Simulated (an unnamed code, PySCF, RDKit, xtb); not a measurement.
# Solving CH6FNSi, step by step, part 2 of 2

Given the formula CH6FNSi and nothing else, which arrangement of the atoms is the most stable in the gas at 298.15 K, and what are its properties?

xtb, the unnamed code and PySCF; isolated molecules. Earlier steps stand in the parts before.

**12. The ranking**

Energies in kcal/mol from c742a; G adds the thermal terms to the CCSD(T)/def2-SVP + MP2/def2-TZVPP - MP2/def2-SVP energy. The columns left of the relaxed level are at the tight-binding geometries.

| label | SMILES | spin | GFN2-xTB | HF/STO-3G | r2SCAN-D4/def2-SVP | PBE0-D3(BJ)/pcseg-1 | HF/def2-SVP | MP2/def2-SVP | CCSD(T)/def2-SVP + MP2/def2-TZVPP - MP2/def2-SVP | G | share at equilibrium | T1 |
| --- | --- | --- | --- | --- | --- | --- | --- | --- | --- | --- | --- | --- |
| c742a | C[Si@H](N)F | singlet | 0.0 | 0.0 | 0.0 | 0.0 | 0.0 | 0.0 | 0.0 | 0.0 | 100.0 % | 0.010 |
| c715b | CN[SiH2]F | singlet | -6.0 | 17.1 | 22.5 | 19.5 | 17.1 | 18.2 | 20.6 | 20.8 | < 0.1 % | 0.011 |

Lowest found: c742a, `C[Si@H](N)F`, a singlet of point group C1. Bond lengths: C1–Si4 1.854 Å, F2–Si4 1.643 Å, N3–Si4 1.712 Å, C1–H5 1.096 Å, C1–H6 1.096 Å, C1–H7 1.098 Å, Si4–H8 1.485 Å, N3–H9 1.013 Å, N3–H10 1.013 Å. Some angles: C1–Si4–F2 106.4°, C1–Si4–N3 109.9°, F2–Si4–N3 113.2°, C1–Si4–H8 114.6°, F2–Si4–H8 105.3°, N3–Si4–H8 107.4°, Si4–C1–H5 110.8°, Si4–C1–H6 110.8°, Si4–C1–H7 110.8°, Si4–N3–H9 120.5°.

```xyz
10

C     0.5109   -0.4473    0.3665
F    -1.6921   -0.1040    2.0665
N    -1.8811    0.9815   -0.5096
Si   -1.3351   -0.3074    0.4754
H     0.8235   -0.6938   -0.6550
H     0.8819   -1.2272    1.0420
H     0.9918    0.4965    0.6542
H    -2.0730   -1.5277    0.0610
H    -2.8669    1.0886   -0.7162
H    -1.4145    1.8807   -0.4962
```

**13. Density, orbitals and dipole (PBE0/def2-TZVPD)**

input.yaml reads:

```yaml
crystal:
  periodic: [false, false, false]
  atoms:
    - {symbol: C, position_ang: [0.510891, -0.447342, 0.366477]}
    - {symbol: F, position_ang: [-1.692106, -0.103956, 2.066472]}
    - {symbol: N, position_ang: [-1.881054, 0.981477, -0.509580]}
    - {symbol: Si, position_ang: [-1.335064, -0.307404, 0.475428]}
    - {symbol: H, position_ang: [0.823494, -0.693759, -0.655049]}
    - {symbol: H, position_ang: [0.881881, -1.227206, 1.041970]}
    - {symbol: H, position_ang: [0.991795, 0.496539, 0.654191]}
    - {symbol: H, position_ang: [-2.073042, -1.527686, 0.060979]}
    - {symbol: H, position_ang: [-2.866905, 1.088625, -0.716237]}
    - {symbol: H, position_ang: [-1.414491, 1.880741, -0.496210]}
basis:
  gaussian:
    orbitals: def2-TZVPD
hamiltonian:
  xc: pbe0
output:
  forces: true
  orbitals: {seedname: orbitals}
```

Command:

```console
$ dft run input.yaml --threads 1 --pin off --max-ram 2610MiB --events-out events.jsonl --progress --plain --runs-dir runs
```

The program printed, shortened:

```text
Warning: RAYON_NUM_THREADS=1 ignored (pool sized by the plan → 1); use --threads N
Functional definition: PBE0
  name "PBE0"
[...]
1152 factors; their error is unknown
[...]
mean field -13216.05640286 eV, -485.6811146404 hartree, gradient 2.0e-5 eV, S^2 0.000000; 0 other end points of the search recorded, 0 dependent functions left out
[...]
reference -13216.05644399 eV, -485.6811161517 hartree; 21, 21 occupied and 190, 190 virtual orbitals, 1152 factors
[...]
Atom 5 at     0.881881    -1.227206     1.041970 Å, force    -0.051600     0.096113    -0.089703 eV/Å
Atom 6 at     0.991795     0.496539     0.654191 Å, force    -0.064996    -0.114746    -0.040876 eV/Å
Atom 7 at    -2.073042    -1.527686     0.060979 Å, force     0.026681     0.071915     0.041202 eV/Å
Atom 8 at    -2.866905     1.088625    -0.716237 Å, force     0.238124    -0.021007     0.046574 eV/Å
Atom 9 at    -1.414491     1.880741    -0.496210 Å, force    -0.111422    -0.215935    -0.008711 eV/Å
Dipole moment:     0.100668     0.187149    -0.322274 e Å
```

Wall time 4.5 s (1 thread of AMD EPYC 9R45 (Zen 5), shared host).

**14. Frequencies after a tight-binding relaxation (GFN2-xTB)**

start.xyz reads:

```xyz
10
c742a
C      0.510891    -0.447342     0.366477
F     -1.692106    -0.103956     2.066472
N     -1.881054     0.981477    -0.509580
Si    -1.335064    -0.307404     0.475428
H      0.823494    -0.693759    -0.655049
H      0.881881    -1.227206     1.041970
H      0.991795     0.496539     0.654191
H     -2.073042    -1.527686     0.060979
H     -2.866905     1.088625    -0.716237
H     -1.414491     1.880741    -0.496210
```

Command:

```console
$ xtb start.xyz --gfn 2 --ohess tight
```

The program printed, shortened:

```text
[...]
         ::                     SUMMARY                     ::
         :::::::::::::::::::::::::::::::::::::::::::::::::::::
         :: total energy             -14.657812911138 Eh    ::
         :: gradient norm              0.000207721555 Eh/a0 ::
         :: HOMO-LUMO gap              6.738318781134 eV    ::
         ::.................................................::
         :: SCC energy               -14.799930443324 Eh    ::
         :: -> isotropic ES            0.041022064679 Eh    ::
         :: -> anisotropic ES          0.004103580811 Eh    ::
         :: -> anisotropic XC          0.003371538486 Eh    ::
         :: -> dispersion             -0.004651658328 Eh    ::
         :: repulsion energy           0.142117532186 Eh    ::
         :: add. restraining           0.000000000000 Eh    ::
         :: total charge              -0.000000000000 e     ::
         :::::::::::::::::::::::::::::::::::::::::::::::::::::
[...]
          | TOTAL ENERGY              -14.657812911138 Eh   |
          | TOTAL ENTHALPY            -14.577357791526 Eh   |
          | TOTAL FREE ENERGY         -14.615369321599 Eh   |
          | GRADIENT NORM               0.000207715139 Eh/α |
[...]
```

**15. Electronic excitations (TD-PBE0/def2-SVPD)**

An in-house driver calls PySCF's response routines at TD-PBE0/def2-SVPD; it has no typed input.

The program printed:

```text
coarse grid: 8584 points
cycle   1  E = -485.2213802728  dE =  1.182e-01  |g| = 6.273e-01  |ddm| = 3.571e+00
cycle   2  E = -485.1563227084  dE =  6.506e-02  |g| = 8.833e-01  |ddm| = 1.504e+00
cycle   3  E = -485.2990305475  dE = -1.427e-01  |g| = 7.525e-02  |ddm| = 8.129e-01
cycle   4  E = -485.3000491220  dE = -1.019e-03  |g| = 2.591e-02  |ddm| = 9.481e-02
cycle   5  E = -485.3001917854  dE = -1.427e-04  |g| = 6.186e-03  |ddm| = 3.277e-02
cycle   6  E = -485.3001995036  dE = -7.718e-06  |g| = 2.103e-03  |ddm| = 7.533e-03
final grid: 77968 points
cycle   7  E = -485.3548225215  dE = -1.087e-05  |g| = 7.402e-03  |ddm| = 4.440e-02
cycle   8  E = -485.3548104675  dE =  1.205e-05  |g| = 1.054e-02  |ddm| = 2.033e-02
cycle   9  E = -485.3548346612  dE = -2.419e-05  |g| = 6.278e-04  |ddm| = 1.122e-02
cycle  10  E = -485.3548347406  dE = -7.937e-08  |g| = 1.014e-04  |ddm| = 6.439e-04
cycle  11  E = -485.3548347421  dE = -1.455e-09  |g| = 5.319e-05  |ddm| = 2.052e-04
cycle  12  E = -485.3548347426  dE = -5.606e-10  |g| = 9.809e-06  |ddm| = 5.251e-05
converged SCF energy = -485.3548347426

Static polarisability (au): isotropic 46.731, principal 42.859 46.328 51.005

Singlet excitations
state   eV       nm        f      main configurations
  1   7.0713    175.3   0.04872   H->L 0.93
  2   7.9299    156.4   0.00100   H->L+1 0.93
  3   8.3317    148.8   0.03259   H->L+2 0.75, H->L+3 0.16
  4   8.4317    147.0   0.00376   H-1->L 0.96
  5   8.5824    144.5   0.03365   H->L+3 0.70, H->L+2 0.19
  6   8.8702    139.8   0.14349   H-1->L+1 0.96
  7   9.1113    136.1   0.01123   H-1->L+2 0.88
  8   9.1830    135.0   0.00153   H->L+5 0.68, H->L+4 0.13

Triplet excitations (Tamm-Dancoff, eV): 6.6522 7.6521 7.8987
```

The roots found:

| excited state | energy (eV) | strength |
| --- | --- | --- |
| 1 | 7.071 | 0.0487 |
| 2 | 7.930 | 0.0010 |
| 3 | 8.332 | 0.0326 |
| 4 | 8.432 | 0.0038 |
| 5 | 8.582 | 0.0336 |
| 6 | 8.870 | 0.1435 |
| 7 | 9.111 | 0.0112 |
| 8 | 9.183 | 0.0015 |

**16. NMR shieldings (GIAO PBE0/pcSseg-1)**

An in-house driver calls PySCF's response routines at GIAO PBE0/pcSseg-1; it has no typed input.

The program printed:

```text
coarse grid: 8584 points
cycle   1  E = -485.4394488023  dE =  1.481e-01  |g| = 6.757e-01  |ddm| = 2.667e+00
cycle   2  E = -485.3782230079  dE =  6.123e-02  |g| = 9.325e-01  |ddm| = 1.094e+00
cycle   3  E = -485.5232385817  dE = -1.450e-01  |g| = 7.264e-02  |ddm| = 6.553e-01
cycle   4  E = -485.5241232599  dE = -8.847e-04  |g| = 2.699e-02  |ddm| = 6.280e-02
cycle   5  E = -485.5242646689  dE = -1.414e-04  |g| = 5.698e-03  |ddm| = 2.176e-02
cycle   6  E = -485.5242705842  dE = -5.915e-06  |g| = 2.220e-03  |ddm| = 5.108e-03
final grid: 77968 points
cycle   7  E = -485.5482406526  dE = -1.307e-05  |g| = 7.754e-03  |ddm| = 1.229e-02
cycle   8  E = -485.5482294532  dE =  1.120e-05  |g| = 1.075e-02  |ddm| = 1.138e-02
cycle   9  E = -485.5482532178  dE = -2.376e-05  |g| = 6.279e-04  |ddm| = 6.650e-03
cycle  10  E = -485.5482532851  dE = -6.727e-08  |g| = 1.631e-04  |ddm| = 4.906e-04
cycle  11  E = -485.5482532891  dE = -3.982e-09  |g| = 4.501e-05  |ddm| = 1.196e-04
cycle  12  E = -485.5482532894  dE = -3.024e-10  |g| = 1.670e-05  |ddm| = 3.937e-05
converged SCF energy = -485.5482532894

GIAO shielding tensors (ppm)
atom      isotropic    diamagn.    paramagn.     s11        s22        s33       span
  0 C      187.789     256.604     -68.815    179.156    190.188    194.023     14.867
  1 F      317.069     469.785    -152.715    253.691    327.403    370.114    116.423
  2 N      228.723     318.302     -89.579    207.641    218.338    260.192     52.550
  3 Si     355.873     877.713    -521.839    324.317    352.402    390.900     66.582
  4 H       31.346      32.051      -0.705     27.005     28.644     38.389     11.385
  5 H       31.102      30.573       0.530     26.821     28.175     38.311     11.490
  6 H       31.133      32.372      -1.239     27.167     28.954     37.278     10.112
  7 H       26.549      28.481      -1.932     23.493     24.086     32.068      8.575
  8 H       30.097      28.389       1.708     23.703     25.325     41.262     17.559
  9 H       30.308      31.784      -1.476     24.084     26.718     40.121     16.037
```

Isotropic shieldings, averaged over atoms that the bond graph makes equivalent (absolute, not shifts):

| atoms | shielding (ppm) |
| --- | --- |
| C1 | 187.8 |
| F2 | 317.1 |
| N3 | 228.7 |
| Si4 | 355.9 |
| H5, H6, H7 | 31.19 |
| H8 | 26.55 |
| H9, H10 | 30.20 |

**17. The cation at the same geometry (PBE0/def2-TZVPD)**

input.yaml reads:

```yaml
crystal:
  periodic: [false, false, false]
  atoms:
    - symbol: C
      position_ang: [0.510891, -0.447342, 0.366477]
    - symbol: F
      position_ang: [-1.692106, -0.103956, 2.066472]
    - symbol: "N"
      position_ang: [-1.881054, 0.981477, -0.509580]
    - symbol: Si
      position_ang: [-1.335064, -0.307404, 0.475428]
    - symbol: H
      position_ang: [0.823494, -0.693759, -0.655049]
    - symbol: H
      position_ang: [0.881881, -1.227206, 1.041970]
    - symbol: H
      position_ang: [0.991795, 0.496539, 0.654191]
    - symbol: H
      position_ang: [-2.073042, -1.527686, 0.060979]
    - symbol: H
      position_ang: [-2.866905, 1.088625, -0.716237]
    - symbol: H
      position_ang: [-1.414491, 1.880741, -0.496210]
basis:
  gaussian: {orbitals: def2-TZVPD}
magnetization: {spin_polarized: true, initial_magnetization: 1}
hamiltonian: {xc: {name: PBE0}}
total_charge: 1
```

Command:

```console
$ dft run input.yaml --threads 1 --pin off --max-ram 2610MiB --events-out events.jsonl --progress --plain --runs-dir runs
```

The program printed, shortened:

```text
Warning: RAYON_NUM_THREADS=1 ignored (pool sized by the plan → 1); use --threads N
Functional definition: PBE0
  name "PBE0"
[...]
1152 factors; their error is unknown
[...]
mean field -13205.65915721 eV, -485.2990229101 hartree, gradient 6.6e-6 eV, S^2 0.754566; 3 other end points of the search recorded, 0 dependent functions left out
reference -13205.65919369 eV, -485.2990242510 hartree; 21, 20 occupied and 190, 191 virtual orbitals, 1152 factors
Total energy: -13205.65919369 eV, -485.2990242510 hartree
```

It took 13 s on 1 thread of AMD EPYC 9R45 (Zen 5), shared host; peak memory 0.59 GiB.

Difference from the parent: 10.40 eV.

**18. The anion at the same geometry (PBE0/def2-TZVPD)**

input.yaml reads:

```yaml
crystal:
  periodic: [false, false, false]
  atoms:
    - {symbol: C, position_ang: [0.510891, -0.447342, 0.366477]}
    - {symbol: F, position_ang: [-1.692106, -0.103956, 2.066472]}
    - {symbol: N, position_ang: [-1.881054, 0.981477, -0.509580]}
    - {symbol: Si, position_ang: [-1.335064, -0.307404, 0.475428]}
    - {symbol: H, position_ang: [0.823494, -0.693759, -0.655049]}
    - {symbol: H, position_ang: [0.881881, -1.227206, 1.041970]}
    - {symbol: H, position_ang: [0.991795, 0.496539, 0.654191]}
    - {symbol: H, position_ang: [-2.073042, -1.527686, 0.060979]}
    - {symbol: H, position_ang: [-2.866905, 1.088625, -0.716237]}
    - {symbol: H, position_ang: [-1.414491, 1.880741, -0.496210]}
basis:
  gaussian:
    orbitals: def2-TZVPD
hamiltonian:
  xc: pbe0
total_charge: -1
magnetization:
  spin_polarized: true
  initial_magnetization: 1
scf:
  lower_state_search: "off"
```

Command:

```console
$ dft run input.yaml --threads 1 --pin off --max-ram 2610MiB --events-out events.jsonl --progress --plain --runs-dir runs
```

The program printed, shortened:

```text
Warning: RAYON_NUM_THREADS=1 ignored (pool sized by the plan → 1); use --threads N
Functional definition: PBE0
  name "PBE0"
[...]
1152 factors; their error is unknown
[...]
mean field -13214.85995112 eV, -485.6371458499 hartree, gradient 3.9e-6 eV, S^2 0.750261; 0 other end points of the search recorded, 0 dependent functions left out
reference -13214.85998738 eV, -485.6371471823 hartree; 22, 21 occupied and 189, 190 virtual orbitals, 1152 factors
Total energy: -13214.85998738 eV, -485.6371471823 hartree
Checks for a lower state left out: stability, starts, cluster_reference, orbital_swaps, neighbouring_geometries, increment
```

Wall time 6.3 s (1 thread of AMD EPYC 9R45 (Zen 5), shared host).

Parent less the species with the added electron: -1.20 eV. The extra electron isn't bound at this geometry, so the number measures the basis, not the molecule.

**19. The triplet at the same geometry (PBE0/def2-TZVPD)**

Edit input.yaml of step 18 so:

```diff
@@ -1 +1,4 @@
+basis:
+  gaussian:
+    orbitals: def2-TZVPD
 crystal:
@@ -13,12 +16,6 @@
     - {symbol: H, position_ang: [-1.414491, 1.880741, -0.496210]}
-basis:
-  gaussian:
-    orbitals: def2-TZVPD
+magnetization:
+  spin_polarized: true
+  initial_magnetization: 2
 hamiltonian:
   xc: pbe0
-total_charge: -1
-magnetization:
-  spin_polarized: true
-  initial_magnetization: 1
-scf:
-  lower_state_search: "off"
```

Command:

```console
$ dft run input.yaml --threads 1 --pin off --max-ram 2610MiB --events-out events.jsonl --progress --plain --runs-dir runs
```

The program printed, shortened:

```text
Warning: RAYON_NUM_THREADS=1 ignored (pool sized by the plan → 1); use --threads N
Functional definition: PBE0
  name "PBE0"
[...]
1152 factors; their error is unknown
[...]
mean field -13209.70023167 eV, -485.4475296573 hartree, gradient 8.9e-5 eV, S^2 2.003246; 0 other end points of the search recorded, 0 dependent functions left out
reference -13209.70028047 eV, -485.4475314509 hartree; 22, 20 occupied and 189, 191 virtual orbitals, 1152 factors
Total energy: -13209.70028047 eV, -485.4475314509 hartree
```

Wall time 6.3 s (1 thread of AMD EPYC 9R45 (Zen 5), shared host).

It lies 6.36 eV above the singlet.

**20. Summary of results**

The summary covers parts 1 to 2.

```
                                                      quantity                                                                    value
                                        lowest structure found                                                 C[Si@H](N)F, singlet, C1
                                                 next finalist                            CN[SiH2]F, singlet, 20.8 kcal/mol higher in G
                     share at equilibrium, among the finalists                                                                  100.0 %
                                                        funnel  26 starts, 21 minima at GFN2-xTB, 8 screening runs, 3 relaxed, 2 ranked
harmonic wavenumbers, lowest and highest (PBE0-D3(BJ)/pcseg-1)                                                        136 and 3696 cm⁻¹
                           rotational constants, same geometry                                              0.2056, 0.1961, 0.1172 cm⁻¹
                               dipole moment (PBE0/def2-TZVPD)                                                                   1.85 D
                                 HOMO energy (PBE0/def2-TZVPD)                                                                 -8.00 eV
                                 LUMO energy (PBE0/def2-TZVPD)                                                                  0.18 eV
                               HOMO–LUMO gap (PBE0/def2-TZVPD)                                                                  8.18 eV
                         lowest excitation (TD-PBE0/def2-SVPD)                                                      7.07 eV (f = 0.049)
                  strongest of the states computed, same level                                                      8.87 eV (f = 0.143)
           lowest triplet excitation, same level, Tamm-Dancoff                                                                  6.65 eV
                                    vertical ionisation energy                                                                 10.40 eV
                                    vertical electron affinity                       -1.20 eV (unbound: the value depends on the basis)
                                 vertical triplet less singlet                                                                 +6.36 eV
```

**Reading.** The search ends on `C[Si@H](N)F`. The margin of 20.8 kcal/mol over the next finalist is beyond the usual error of the last level; it says nothing of structures that weren't ranked. HF/STO-3G, r2SCAN-D4/def2-SVP, PBE0-D3(BJ)/pcseg-1, HF/def2-SVP and MP2/def2-SVP already put its bonding pattern lowest among the structures in one piece; GFN2-xTB favours the singlet CN[SiH2]F (c715a, not a finalist). 3 minima inside the window were never screened. Lowest found is not proven lowest: the search is finite, and each finalist counts with one conformer. Patterns outside the rules of the enumeration were met only by chance.
